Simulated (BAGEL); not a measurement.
**CH4OSSi (SMILES CS[Si]O): HF/3-21G (density fitting with qzvpp-jkfit)**

What is the energy change on altering one bond length of CH4OSSi at HF/3-21G (density fitting with qzvpp-jkfit)? 

Program for the calculation: BAGEL 1.2.2.

## Step 1: Starting point

The species is CH4OSSi (8 atoms), meant as a singlet with charge 0. As SMILES, `CS[Si]O`. The coordinates come from a PBE0-D4/def2-TZVP relaxation. This is a higher conformer, about 8 kJ/mol above the lowest found by a separate search.

Bond lengths: C1–S2 1.813 Å, S2–Si3 2.160 Å, Si3–O4 1.651 Å, C1–H5 1.091 Å, C1–H6 1.089 Å, C1–H7 1.091 Å, O4–H8 0.961 Å. Angles: C1–S2–Si3 107.1°, S2–Si3–O4 103.8°, S2–C1–H5 111.2°, S2–C1–H6 107.4°, S2–C1–H7 111.2°, Si3–O4–H8 121.8°, H5–C1–H6 108.2°, H5–C1–H7 110.5°, H6–C1–H7 108.2°.

## Step 2: The energy at HF/3-21G (density fitting with qzvpp-jkfit)

Contents of job.json:

```json
{ "bagel": [

{
  "title": "molecule",
  "basis": "3-21g",
  "df_basis": "qzvpp-jkfit",
  "angstrom": true,
  "geometry": [
    { "atom": "C", "xyz": [    0.724400,    0.538800,   -0.590400 ] },
    { "atom": "S", "xyz": [   -0.196900,   -0.844100,   -1.315700 ] },
    { "atom": "Si", "xyz": [   -1.496600,   -1.621200,    0.224800 ] },
    { "atom": "O", "xyz": [   -1.178800,   -0.661400,    1.529900 ] },
    { "atom": "H", "xyz": [    1.342300,    0.206500,    0.245200 ] },
    { "atom": "H", "xyz": [    1.381900,    0.933200,   -1.364100 ] },
    { "atom": "H", "xyz": [    0.052500,    1.338200,   -0.274000 ] },
    { "atom": "H", "xyz": [   -0.536700,    0.052800,    1.488400 ] }
  ]
},
{
  "title": "hf"
},
{
  "title": "print",
  "file": "orbitals.molden",
  "orbitals": true
}

]}
```

Started as:

```console
$ BAGEL_NUM_THREADS=1 BAGEL job.json > job.out
```

Log:

```text
* using 1 threads per process

  ===============================================================
  ===============================================================

  *** Geometry ***

  { "atom" : "C", "xyz" : [      1.368918,      1.018184,     -1.115694 ] },
  { "atom" : "S", "xyz" : [     -0.372087,     -1.595118,     -2.486313 ] },
  { "atom" : "Si", "xyz" : [     -2.828164,     -3.063624,      0.424810 ] },
  { "atom" : "O", "xyz" : [     -2.227609,     -1.249865,      2.891092 ] },
  { "atom" : "H", "xyz" : [      2.536579,      0.390228,      0.463361 ] },
  { "atom" : "H", "xyz" : [      2.611413,      1.763492,     -2.577775 ] },
  { "atom" : "H", "xyz" : [      0.099211,      2.528832,     -0.517785 ] },
  { "atom" : "H", "xyz" : [     -1.014216,      0.099778,      2.812668 ] },

  Number of auxiliary basis functions:      480

  Since a DF basis is specified, we compute 2- and 3-index integrals:
    o Being stored without compression. Storage requirement is 0.010 GB

  Number of basis functions:       52
  Number of electrons      :       48

    * METHOD: MOLECULE                             0.18

  *** RHF ***

  === Nuclear Repulsion ===
   205.9108833823

      * DIIS with orbital gradients will be used.

  === RHF iteration (3-21g) ===
      0       -797.30409726          0.02329311           0.05
      1       -797.38467001          0.01489133           0.04
      2       -797.42349957          0.00138910           0.04
      3       -797.42437044          0.00035870           0.04
      4       -797.42445980          0.00011279           0.04
      5       -797.42447513          0.00002738           0.04
      6       -797.42447600          0.00000624           0.04
      7       -797.42447604          0.00000154           0.04
      8       -797.42447605          0.00000074           0.04
      9       -797.42447605          0.00000021           0.04
     10       -797.42447605          0.00000009           0.04
     11       -797.42447605          0.00000003           0.04
     12       -797.42447605          0.00000001           0.05
    * SCF iteration converged.

    * Permanent dipole moment:
           (   -0.579397,    -0.902596,    -0.526291) a.u.

    * METHOD: HF                                   0.72

    * METHOD: PRINT                                0.01

  ===============================================================
```

Wall time 1.1 s (1 thread of Arm Neoverse V1, shared host); peak memory 0.084 GiB.

## Step 3: The distorted shape at the same level

Contents of job.json:

```json
{ "bagel": [

{
  "title": "molecule",
  "basis": "3-21g",
  "df_basis": "qzvpp-jkfit",
  "angstrom": "true",
  "geometry": [
    { "atom": "C", "xyz": [    0.210746,   -0.032531,   -0.557202 ] },
    { "atom": "S", "xyz": [   -0.710554,   -1.415431,   -1.282502 ] },
    { "atom": "Si", "xyz": [   -2.010254,   -2.192531,    0.257998 ] },
    { "atom": "O", "xyz": [   -1.692454,   -1.232731,    1.563098 ] },
    { "atom": "H", "xyz": [    0.828646,   -0.364831,    0.278398 ] },
    { "atom": "H", "xyz": [    0.868246,    0.361869,   -1.330902 ] },
    { "atom": "H", "xyz": [   -0.461154,    0.766869,   -0.240802 ] },
    { "atom": "H", "xyz": [   -0.536700,    0.052800,    1.488400 ] }
  ]
},
{
  "title": "hf"
},
{
  "title": "print",
  "file": "orbitals.molden",
  "orbitals": "true"
}

]}
```

Started as:

```console
$ BAGEL_NUM_THREADS=1 BAGEL job.json > job.out
```

Log:

```text
* using 1 threads per process

  ===============================================================
  ===============================================================

  *** Geometry ***

  { "atom" : "C", "xyz" : [      0.398252,     -0.061475,     -1.052959 ] },
  { "atom" : "S", "xyz" : [     -1.342752,     -2.674777,     -2.423578 ] },
  { "atom" : "Si", "xyz" : [     -3.798830,     -4.143283,      0.487546 ] },
  { "atom" : "O", "xyz" : [     -3.198275,     -2.329524,      2.953827 ] },
  { "atom" : "H", "xyz" : [      1.565914,     -0.689431,      0.526096 ] },
  { "atom" : "H", "xyz" : [      1.640747,      0.683833,     -2.515040 ] },
  { "atom" : "H", "xyz" : [     -0.871455,      1.449172,     -0.455050 ] },
  { "atom" : "H", "xyz" : [     -1.014216,      0.099778,      2.812668 ] },

  Number of auxiliary basis functions:      480

  Since a DF basis is specified, we compute 2- and 3-index integrals:
    o Being stored without compression. Storage requirement is 0.010 GB

  Number of basis functions:       52
  Number of electrons      :       48

    * METHOD: MOLECULE                             0.18

  *** RHF ***

  === Nuclear Repulsion ===
   203.3797201349

      * DIIS with orbital gradients will be used.

  === RHF iteration (3-21g) ===
      0       -797.04987531          0.02839985           0.05
      1       -797.04674755          0.03354398           0.04
      2       -797.25689459          0.00211438           0.04
      3       -797.25970718          0.00092944           0.04
      4       -797.26038479          0.00042861           0.04
      5       -797.26056860          0.00013146           0.04
      6       -797.26058936          0.00003264           0.04
      7       -797.26059048          0.00001383           0.04
      8       -797.26059064          0.00000741           0.04
      9       -797.26059069          0.00000297           0.04
     10       -797.26059069          0.00000168           0.04
     11       -797.26059070          0.00000077           0.04
     12       -797.26059070          0.00000031           0.04
     13       -797.26059070          0.00000013           0.04
     14       -797.26059070          0.00000007           0.04
     15       -797.26059070          0.00000004           0.04
     16       -797.26059070          0.00000002           0.04
     17       -797.26059070          0.00000001           0.04
    * SCF iteration converged.

    * Permanent dipole moment:
           (   -0.663655,    -0.908228,    -0.328529) a.u.

    * METHOD: HF                                   0.89

    * METHOD: PRINT                                0.01

  ===============================================================
```

Wall time 1.2 s (1 thread of Arm Neoverse V1, shared host); peak memory 0.084 GiB.

## Step 4: Summary of results

Level: HF/3-21G (density fitting with qzvpp-jkfit).

```
                                                         quantity          value
                                        first shape: total energy  -797.42448 Eh
                                       first shape: dipole moment         3.04 D
                                         first shape: HOMO energy       -9.37 eV
                                         first shape: LUMO energy        1.43 eV
                                       first shape: HOMO–LUMO gap       10.80 eV
                                    distorted shape: total energy  -797.26059 Eh
                                   distorted shape: dipole moment         2.98 D
                                     distorted shape: HOMO energy       -9.16 eV
                                     distorted shape: LUMO energy        0.38 eV
                                   distorted shape: HOMO–LUMO gap        9.55 eV
energy change with the O4–H8 bond stretched from 0.961 to 1.730 Å       4.460 eV
```

One bond (distorted shape) is far stretched, which a spin-restricted single reference describes badly; a broken-symmetry solution may lie lower. With the O4–H8 bond stretched from 0.961 to 1.730 Å the energy rises by 4.46 eV (103 kcal/mol). The first shape isn't relaxed at this level, so the change isn't measured from a minimum. A restricted reference can't describe the breaking bond well at this length.
